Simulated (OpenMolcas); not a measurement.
**SiNH2F2 (SMILES N[Si](F)F), step by step**

We compute a series of 17 runs (UHF/ANO-XS-MB, CASSCF(5,5)/ANO-XS-VDZ, SC-NEVPT2(4,5)/ANO-XS-VDZ, MC-PDFT[ftrevPBE](5,5)/ANO-XS-VDZ, PC-NEVPT2(5,5)/ANO-XS-VDZ, MC-PDFT[ftLSDA](5,5)/ANO-XS-VDZ, CASPT2(5,5)/ANO-XS-VDZ, MC-PDFT[tPBE](5,5)/ANO-XS-VDZ, and more) of F2H2NSi. 

The results are computed with OpenMolcas 26.06.

1 further run of the same task is left out (it didn't finish).

### Step 1. The molecule

SiNH2F2: 6 atoms, total charge 0, spin state doublet. SMILES: `N[Si](F)F`. Geometry: relaxed at GFN2-xTB. This is one conformer, not always the lowest.

Bond lengths: N1–Si2 1.717 Å, Si2–F3 1.608 Å, Si2–F4 1.608 Å, N1–H5 1.006 Å, N1–H6 1.007 Å. Angles: N1–Si2–F3 105.8°, N1–Si2–F4 106.7°, F3–Si2–F4 101.8°, Si2–N1–H5 119.7°, Si2–N1–H6 118.8°, H5–N1–H6 111.1°.

### Step 2. The energy at UHF/ANO-XS-MB (DKH2) (run 1)

Input file coord.xyz:

```xyz
6

N     -0.267660     0.825900     0.053730
Si     0.128420    -0.768530    -0.443850
F      1.656320    -0.999920     0.001110
F     -0.655380    -1.768830     0.541150
H     -1.224830     1.134360     0.023600
H      0.363130     1.577020    -0.175750
```

Input file step1.input:

```
&GATEWAY
 Coord=coord.xyz
 Basis=ANO-XS-MB
 Group=NoSym

&SEWARD
 Relativistic=R02E00

&SCF
 UHF
 Spin=2
 PrOrbitals=0
```

Launch:

```console
export MOLCAS_MEM=1860
pymolcas step1.input > step1.log
```

Output:

```text
--- Start Module: gateway ---
[...]
--- Stop Module: gateway /rc=_RC_ALL_IS_WELL_ ---
--- Start Module: seward ---
[...]
      Basis functions           26
--- Stop Module: seward /rc=_RC_ALL_IS_WELL_ ---
[...]
--- Start Module: scf ---
[...]
       Convergence after  12 Iterations
[...]
::    Total SCF energy                               -544.0364727000
[...]
      Total spin, S                                     0.5058357181
[...]
      Total electronic charge=   41.000000
      Total            charge=   -0.000000
[...]
      Dipole Moment (debye):
      Origin of the operator (angstrom)=    0.2194   -0.7294   -0.0185
                   X= -1.6899E+00               Y=  3.1784E+00               Z= -3.2362E+00           Total=  4.8405E+00
      Quadrupole Moment (debye*angstrom):
[...]
--- Stop Module: scf /rc=_RC_ALL_IS_WELL_ ---
[...]
```

Run time: 3.6 s. Hardware: 1 thread of AMD EPYC 7R43 (Zen 3), shared host; peak memory 0.37 GiB.

### Step 3. The excited states at CASSCF(5,5)/ANO-XS-VDZ (DKH2, 6 states averaged) (run 2)

coord.xyz is that of step 2.

Input file step2.input:

```
&GATEWAY
  Coord=coord.xyz
  Basis=ANO-XS-MB
  Group=NoSym

&SEWARD
  Relativistic=R02E00

&RASSCF
  FileOrb=$CurrDir/step1.UnaOrb
  Alter=4
  1 16 19
  1 17 20
  1 22 25
  1 23 26
  Spin=2
  Nactel=5 0 0
  Inactive=18
  Ras2=5
  CIRoot=6 6 1
  OrbListing=Nothing
>>> COPY $Project.RunFile RUNFIL1
>>> COPY $Project.RasOrb INPORB

&GATEWAY
  Coord=coord.xyz
  Basis=ANO-XS-VDZ
  Group=NoSym

&SEWARD
  Relativistic=R02E00
>>> COPY $Project.RunFile RUNFIL2

&EXPBAS

&RASSCF
  FileOrb=$Project.ExpOrb
  Spin=2
  Nactel=5 0 0
  Inactive=18
  Ras2=5
  CIRoot=6 6 1
  OrbListing=Nothing
  OrbAppear=Compact
```

Launch:

```console
export MOLCAS_MEM=1860
pymolcas step2.input > step2.log
```

Output:

```text
--- Start Module: gateway ---
[...]
      Basis functions           26
[...]
      Number of active orbitals                  5
[...]
      Spin quantum number                      0.5
[...]
      Active orbitals                            5
[...]
      Number of CSFs                            75
[...]
      Number of root(s) required                 6
[...]
      Convergence after 35 iterations
[...]
      printout of CI-coefficients larger than  0.05 for root  1
      energy=    -544.044923
      conf/sym  11111     Coeff  Weight
             1  22u00  -0.97944 0.95930
             2  2u200   0.05537 0.00307
             3  u2200  -0.05653 0.00320
             4  220u0  -0.09835 0.00967
             6  2udu0  -0.06462 0.00418
            18  u2ud0   0.08354 0.00698
[...]
      Natural orbitals and occupation numbers for root  1
      sym 1:   1.978198   1.989405   1.005732   0.022299   0.004366
      Natural orbitals and occupation numbers for root  2
      sym 1:   1.983497   1.038336   1.911472   0.052252   0.014443
      Natural orbitals and occupation numbers for root  3
      sym 1:   1.986947   1.807983   0.195576   0.011258   0.998236
[...]
::    RASSCF root number  1 Total energy:   -544.04492343
::    RASSCF root number  2 Total energy:   -543.89920610
[...]
      Basis functions           44
[...]
--- Start Module: expbas ---
[...]
      Convergence after 36 iterations
[...]
      Natural orbitals and occupation numbers for root  3
      sym 1:   1.998636   1.782460   0.219406   0.010083   0.989414
      Natural orbitals and occupation numbers for root  4
      sym 1:   1.986595   1.675544   0.370141   0.956536   0.011184
      Natural orbitals and occupation numbers for root  5
      sym 1:   1.189442   1.809526   1.787594   0.195139   0.018298
      Natural orbitals and occupation numbers for root  6
      sym 1:   1.821523   1.178397   1.251450   0.744067   0.004562
      ************************************************************************************************************************
      *                                                    Final results                                                     *
[...]
::    RASSCF root number  3 Total energy:   -543.95747258
::    RASSCF root number  4 Total energy:   -543.94948232
::    RASSCF root number  5 Total energy:   -543.89161744
::    RASSCF root number  6 Total energy:   -543.88852698
[...]
      Dipole Moment (debye):
      Origin of the operator (angstrom)=    0.2194   -0.7294   -0.0185
                   X= -7.6595E-01               Y=  1.2045E+00               Z= -2.0515E+00           Total=  2.4993E+00
      Quadrupole Moment (debye*angstrom):
[...]
```

Wall time 20 s (1 thread of AMD EPYC 7R43 (Zen 3), shared host); peak memory 0.38 GiB.

The roots found:

```
excited state  energy (eV)
            1        3.773
            2        6.147
            3        6.365
            4        7.939
            5        8.023
```

Runs 3 to 10 aren't shown in full; the table further down has their settings and results.

### Step 4. The excited states at CASPT2[IPEA 0](5,5)/ANO-XS-VDZ (DKH2, fock type G2, ipea shift 0 Eh, pt2 variant MS, 6 states averaged) (run 11)

coord.xyz is that of step 3.

Input file step11.input:

```
&GATEWAY
COORD=coord.xyz
BASIS=ANO-XS-VDZ
GROUP=NoSym
&SEWARD
RELATIVISTIC=R02E00
&RASSCF
FILEORB=$CurrDir/step2.RasOrb
SPIN=2
NACTEL=5 0 0
INACTIVE=18
RAS2=5
CIROOT=6 6 1
ORBLISTING=Nothing
ORBAPPEAR=Compact
&CASPT2
MULTISTATE=all
IPEA=0
IMAGINARY=0.2
FOCKTYPE=G2
```

Launch:

```console
export MOLCAS_MEM=1860
pymolcas step11.input > step11.log
```

Output:

```text
--- Start Module: gateway ---
[...]
--- Stop Module: gateway /rc=_RC_ALL_IS_WELL_ ---
[...]
      Basis functions           44
[...]
--- Start Module: rasscf ---
[...]
      Number of active orbitals                  5
[...]
      Spin quantum number                      0.5
[...]
      Active orbitals                            5
[...]
      Number of CSFs                            75
[...]
      Number of root(s) required                 6
[...]
      Convergence after  4 iterations
[...]
      printout of CI-coefficients larger than  0.05 for root  1
      energy=    -544.183383
      conf/sym  11111     Coeff  Weight
             1  22u00  -0.98357 0.96740
             2  2u200  -0.15030 0.02259
             3  u2200  -0.06510 0.00424
[...]
      Natural orbitals and occupation numbers for root  1
      sym 1:   1.999087   1.994871   0.998878   0.002618   0.004546
      Natural orbitals and occupation numbers for root  2
      sym 1:   1.998024   1.016012   1.944416   0.022118   0.019429
      Natural orbitals and occupation numbers for root  3
      sym 1:   1.998638   1.782478   0.219381   0.010079   0.989425
      Natural orbitals and occupation numbers for root  4
      sym 1:   1.986594   1.675538   0.370155   0.956538   0.011175
      Natural orbitals and occupation numbers for root  5
      sym 1:   1.189678   1.809288   1.787359   0.195385   0.018290
      Natural orbitals and occupation numbers for root  6
      sym 1:   1.821279   1.178636   1.251601   0.743918   0.004566
      ************************************************************************************************************************
      *                                                    Final results                                                     *
[...]
::    RASSCF root number  1 Total energy:   -544.18338313
::    RASSCF root number  2 Total energy:   -544.04473547
[...]
      Total electronic charge=   41.000000
      Total            charge=   -0.000000
[...]
      Dipole Moment (debye):
      Origin of the operator (angstrom)=    0.2194   -0.7294   -0.0185
                   X= -7.6574E-01               Y=  1.2063E+00               Z= -2.0507E+00           Total=  2.4993E+00
      Quadrupole Moment (debye*angstrom):
[...]
--- Stop Module: rasscf /rc=_RC_ALL_IS_WELL_ ---
[...]
--- Start Module: caspt2 ---
[...]
::    MS-CASPT2 Root  3     Total energy:   -544.35129193
::    MS-CASPT2 Root  4     Total energy:   -544.33923401
::    MS-CASPT2 Root  5     Total energy:   -544.30695258
::    MS-CASPT2 Root  6     Total energy:   -544.27106401
[...]
--- Stop Module: caspt2 /rc=_RC_ALL_IS_WELL_ ---
[...]
```

It took 8.7 s on 1 thread of AMD EPYC 7R43 (Zen 3), shared host; peak memory 0.38 GiB.

The roots found:

```
excited state  energy (eV)
            1        4.287
            2        6.787
            3        7.115
            4        7.993
            5        8.970
```

Runs 12 to 16 aren't shown in full; the table further down has their settings and results.

### Step 5. An energy scan at CASPT2[IPEA 0](5,5)/ANO-XS-VDZ (DKH2, ipea shift 0 Eh, pt2 variant SS, sigma2 shift 0.3) (run 17)

Input file step17.inp:

```
* F2H2NSi CASPT2
>>> COPY $CurrDir/step2.RasOrb $Project.RasOrb
>>> ForEach K in (1, 2, 3, 4, 5, 6, 7, 8)

&GATEWAY
 Coord=$CurrDir/point$K.xyz
 Basis=ANO-XS-VDZ
 Group=NoSym

&SEWARD
 Relativistic=R02E00

&RASSCF
 FileOrb=$Project.RasOrb
 Spin=2
 Nactel=5 0 0
 Inactive=18
 Ras2=5
 OrbListing=Nothing
 OrbAppear=Compact

&CASPT2
 IPEA=0
 Sig2=0.3
>>> EndDo
```

Launch:

```console
export MOLCAS_MEM=1860
pymolcas step17.inp > step17.log
```

Output:

```text
--- Start Module: gateway ---
[...]
      Basis functions           44
[...]
      Number of active orbitals                  5
[...]
      Spin quantum number                      0.5
[...]
      Active orbitals                            5
[...]
      Number of CSFs                            75
[...]
      Number of root(s) required                 1
[...]
      Convergence after 34 iterations
[...]
      Natural orbitals and occupation numbers for root  1
      sym 1:   1.979993   1.981669   1.001648   0.020221   0.016469
      ************************************************************************************************************************
      *                                                    Final results                                                     *
[...]
::    RASSCF root number  1 Total energy:   -544.24355161
[...]
      E2 (Variational):          -0.3480440570
[...]
::    CASPT2 Root  1     Total energy:   -544.59159567
[...]
      Convergence after 15 iterations
[...]
      Natural orbitals and occupation numbers for root  1
      sym 1:   1.973422   1.980916   1.001801   0.026832   0.017030
      ************************************************************************************************************************
      *                                                    Final results                                                     *
[...]
      Convergence after 16 iterations
[...]
      Natural orbitals and occupation numbers for root  1
      sym 1:   1.860647   1.977214   1.003384   0.139961   0.018794
      ************************************************************************************************************************
      *                                                    Final results                                                     *
[...]
      Convergence after 18 iterations
[...]
      Natural orbitals and occupation numbers for root  1
      sym 1:   1.704614   1.977668   1.004010   0.295244   0.018464
      ************************************************************************************************************************
      *                                                    Final results                                                     *
[...]
      Convergence after 37 iterations
[...]
::    RASSCF root number  1 Total energy:   -544.09312176
[...]
::    CASPT2 Root  1     Total energy:   -544.43916797
[...]
      Convergence after 12 iterations
[...]
::    RASSCF root number  1 Total energy:   -544.09624142
[...]
      E2 (Variational):          -0.3451877455
      Total energy:            -544.4414291663
[...]
      Reference weight:           0.90600
[...]
::    CASPT2 Root  1     Total energy:   -544.44142917
[...]
```

Wall time 41 s (1 thread of AMD EPYC 7R43 (Zen 3), shared host); peak memory 0.38 GiB.

The scan, from its lowest point:

```csv
H6–N1 (Å),energy (kJ/mol)
1.007,0.0
1.108,12.0
1.259,71.4
1.461,173.6
1.712,290.1
2.015,389.1
2.418,400.2
3.022,394.3
```

### Step 6. All runs side by side

| run | level | swaps | task | partner | energy (Eh) | dipole moment (D) of the reference | wall time |
| --- | --- | --- | --- | --- | --- | --- | --- |
| 1 | UHF/ANO-XS-MB (DKH2) | – | energy | base | -544.036473 | 4.84 | 3.6 s |
| 2 | CASSCF(5,5)/ANO-XS-VDZ (DKH2, 6 states averaged) | 4 | excited | base | -544.183385 | 4.50 | 20 s |
| 3 | SC-NEVPT2(4,5)/ANO-XS-VDZ (DKH2, pt2 variant SC-NEVPT2) | 0 | energy | cation | -544.266281 | – | 5.7 s |
| 4 | MC-PDFT[ftrevPBE](5,5)/ANO-XS-VDZ (DKH2, 6 states averaged) | 0 | excited | N1–Si2 4.29 Å | -545.803219 | 4.08 | 22 s |
| 5 | PC-NEVPT2(5,5)/ANO-XS-VDZ (DKH2, pt2 variant QD-PC-NEVPT2, 6 states averaged) | 0 | excited | base | -544.605369 | 4.50 | 8.4 s |
| 6 | MC-PDFT[ftLSDA](5,5)/ANO-XS-VDZ (DKH2, 6 states averaged) | 0 | excited | base | -543.950400 | 4.50 | 8.4 s |
| 7 | CASPT2(5,5)/ANO-XS-VDZ (DKH2, ipea shift 0.25 Eh, pt2 variant SS, 6 states averaged, second multiplicity 4) | 0 | spin-orbit | base | -544.589115 | – | 13 s |
| 8 | MC-PDFT[tPBE](5,5)/ANO-XS-VDZ (DKH2, 6 states averaged) | 0 | excited | base | -545.473577 | – | 9.9 s |
| 9 | RASSCF(5,9)/ANO-XS-VDZ (DKH2, 6 states averaged) | 0 | excited | base | timeout | – | 4.2 min |
| 10 | CASPT2[IPEA 0.1](5,5)/ANO-XS-VDZ (DKH2, ipea shift 0.1 Eh, pt2 variant SS, 6 states averaged, sigma2 shift 0.3) | 0 | excited | base | -544.591487 | 4.50 | 9 s |
| 11 | CASPT2[IPEA 0](5,5)/ANO-XS-VDZ (DKH2, fock type G2, ipea shift 0 Eh, pt2 variant MS, 6 states averaged) | 0 | excited | base | -544.600703 | 4.50 | 8.7 s |
| 12 | CASSCF(5,5)/ANO-XS-VDZ (DKH2, multiplet size 2, 6 states averaged) | 0 | magnetism | base | -544.183383 | – | 8.4 s |
| 13 | CASPT2[IPEA 0](5,5)/ANO-XS-VDZ (DKH2, ipea shift 0 Eh, pt2 variant XMS, 6 states averaged) | 0 | excited | base | -544.610272 | 4.50 | 8.1 s |
| 14 | CASSCF(5,5)/ANO-XS-VDZ (DKH2, 6 states averaged) | 0 | excited | base | -544.183383 | 4.50 | 7.2 s |
| 15 | CASPT2[IPEA 0](5,5)/ANO-XS-VDZ (DKH2, ipea shift 0 Eh, pt2 variant SS, sigma2 shift 0.3) | 0 | scan | base | -544.591596 | – | 41 s |
| 16 | CASSCF(5,5)/ANO-XS-VDZ (DKH2, 6 states averaged, root 2) | 0 | optimise | base | not converged | – | 4.9 min |
| 17 | CASPT2[IPEA 0](5,5)/ANO-XS-VDZ (DKH2, ipea shift 0 Eh, pt2 variant SS, sigma2 shift 0.3) | 0 | scan | base | -544.591596 | – | 41 s |

### Step 7. Results

| quantity | value |
| --- | --- |
| run 17, CASPT2[IPEA 0](5,5)/ANO-XS-VDZ: lowest energy of the scan | -544.59160 Eh |

In run 1 the basis is minimal, so the values are rough. All runs together took 13 min, the longest 4.9 min. 2 of the 17 runs did not end normally.
